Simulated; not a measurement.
# Cu3Re3Bi: one candidate structure, part 2 of 2

Aim: relax Cu3Re3Bi from this start, Ca3PCl3 type (Pm-3m, No. 221), and see where it ends.

DFT PBE, scalar-relativistic, plane waves, PAW. The steps go on from the part before.

## (4) Full relaxation

input.yaml reads:

```yaml
crystal:
  lattice:
    - [5.0038863424, 0.0, 0.0]
    - [0.0, 5.0038863424, 0.0]
    - [0.0, 0.0, 5.0038863424]
  atoms:
    - { symbol: Cu, position: [0.5, 0.0, 0.0] }
    - { symbol: Cu, position: [0.0, 0.5, 0.0] }
    - { symbol: Cu, position: [0.0, 0.0, 0.5] }
    - { symbol: Re, position: [0.0, 0.5, 0.5] }
    - { symbol: Re, position: [0.5, 0.0, 0.5] }
    - { symbol: Re, position: [0.5, 0.5, 0.0] }
    - { symbol: Bi, position: [0.0, 0.0, 0.0] }
basis:
  ecutwfc: 420
kpoints:
  mp_grid: { grid: [8, 8, 8] }
hamiltonian:
  xc: pbe
scf:
  occupations: { method: gaussian, width: 0.1 }
output:
  forces: true
  stress: true
  eigenvalues: true
relax:
  adjacent_minimum: "off"
  f_tol: 0.01
  max_steps: 80
  cell: { stress_tol: 0.05 }
```

Run with:

```
> dft run input.yaml --threads 1 --pin off --max-ram 2560MiB --backend cpu --events-out ev --progress --plain --runs-dir out
```

Standard output (excerpt; [...] marks lines left out):

```text
Warning: RAYON_NUM_THREADS=1 ignored (pool sized by the plan → 1); use --threads N
[...]
Pseudopotentials: kind: paw
Pseudopotential: Cu, paw, valence charge 19, recommended cutoff 420 eV (normal), Cu.paw
Pseudopotential: Re, paw, valence charge 15, recommended cutoff 420 eV (normal), Re.paw
Pseudopotential: Bi, paw, valence charge 15, recommended cutoff 420 eV (normal), Bi.paw
Functional definition: PBE
[...]
Crystal: 7 atoms, lattice volume = 125.292 Å³
Basis set: ecut = 420 eV, 2469 PW (Γ), exchange–correlation on 72×72×72 points (8 copies of the dense FFT grid, shifted against one another)
Bands: 71, of which v1, the nominal top of the filled ones, is band 59 counted from 1 (58 counted from 0)
Symmetry: 48 space group operations
Space group: Pm-3m (ITA 221), of the structure as read, at distance tolerance 5.0e-5 Å
k-points: 35 of 512
[...]
  P = ⅓ Tr σ = 0.0001 GPa (0.001 kbar)
--- Band table (eV; the first three rows and the last of 35) ---
[...]
--- Relaxed structure (3 steps of the walk, 3 accepted, 1 SCFs on fresh bases) ---
  F+E_penalty+E_count = -64863.07221148 eV   max|allowed force component| = 1.818e-29 eV/Å   (the final SCF, on the basis selected at the relaxed cell)
  cell:  # Å, volume = 124.9407 Å³
    - [4.999209701308095, -1.6049416203226964e-34, 6.419766481290786e-35]
    - [-1.6049416203226964e-34, 4.999209701308095, 0.0]
    - [6.419766481290786e-35, 0.0, 4.999209701308095]
  atoms:
    - { symbol: Cu, position: [0.5, -8.891486361063707e-47, -3.0838359225043753e-47] }
    - { symbol: Cu, position: [-4.488159956481017e-46, 0.5, -7.501125670334879e-48] }
    - { symbol: Cu, position: [-4.167294553034449e-46, 3.6151258438975034e-47, 0.5] }
    - { symbol: Re, position: [-1.0167865148368235e-46, 0.5, 0.5] }
    - { symbol: Re, position: [0.5, -2.765776922003404e-47, 0.5] }
    - { symbol: Re, position: [0.5, 0.5, -4.250764994930628e-47] }
    - { symbol: Bi, position: [-3.750562835167439e-47, 1.3179061073574467e-47, 6.834358944082889e-47] }
```

It took 69 s on 1 thread of Arm Neoverse V2, shared host; peak memory 0.56 GiB.

The steps of the relaxation:

```
step  E - E(step 1) (eV/cell)  largest force component (eV/Å)  pressure (GPa)  volume (Å³)
   1                   0.0000                          0.0000           -0.39       125.29
   2                  -0.0007                          0.0000            0.13       124.82
   3                  -0.0006                          0.0000            0.00       124.94
   4                  -0.0004                          0.0000            0.00       124.94
```

Step 1 is the start. Step 4 repeats the geometry before it on a plane-wave basis chosen anew for that cell, so its energy need not be comparable with the rows above.

|  | before | after | change |
| --- | --- | --- | --- |
| a (Å) | 5.004 | 4.999 | -0.1 % |
| b (Å) | 5.004 | 4.999 | -0.1 % |
| c (Å) | 5.004 | 4.999 | -0.1 % |
| volume (Å³/atom) | 17.90 | 17.85 | -0.3 % |
| shortest distance (Å) | 2.502 | 2.500 | -0.1 % |
| space group (0.01 Å) | Pm-3m | Pm-3m | same |

The run keeps the 48 symmetry operations of the start, so it could not have lowered the symmetry.

## (5) Results

This closing draws on all 2 parts. Changes of volume or cell count from the first structure of part 1.

Formation energies count from the elements, computed with the same settings in runs not shown here.

```
                          quantity                                                                      value
                              cell  a = 4.999 Å, b = 4.999 Å, c = 4.999 Å, α = 90.00°, β = 90.00°, γ = 90.00°
                       space group                                                            Pm-3m (No. 221)
                            volume                                                              17.85 Å³/atom
                   gap on the mesh                                                               none (metal)
formation energy from the elements                                                             +1.893 eV/atom
```

**Reading.** The space group stayed Pm-3m, and from the first guess the volume went from 16.92 to 17.85 Å³/atom. The formation energy of +1.89 eV/atom is positive, so the elements lie lower than this structure; another structure of the compound can lie lower. Spin-orbit coupling is left out for Bi, Re.
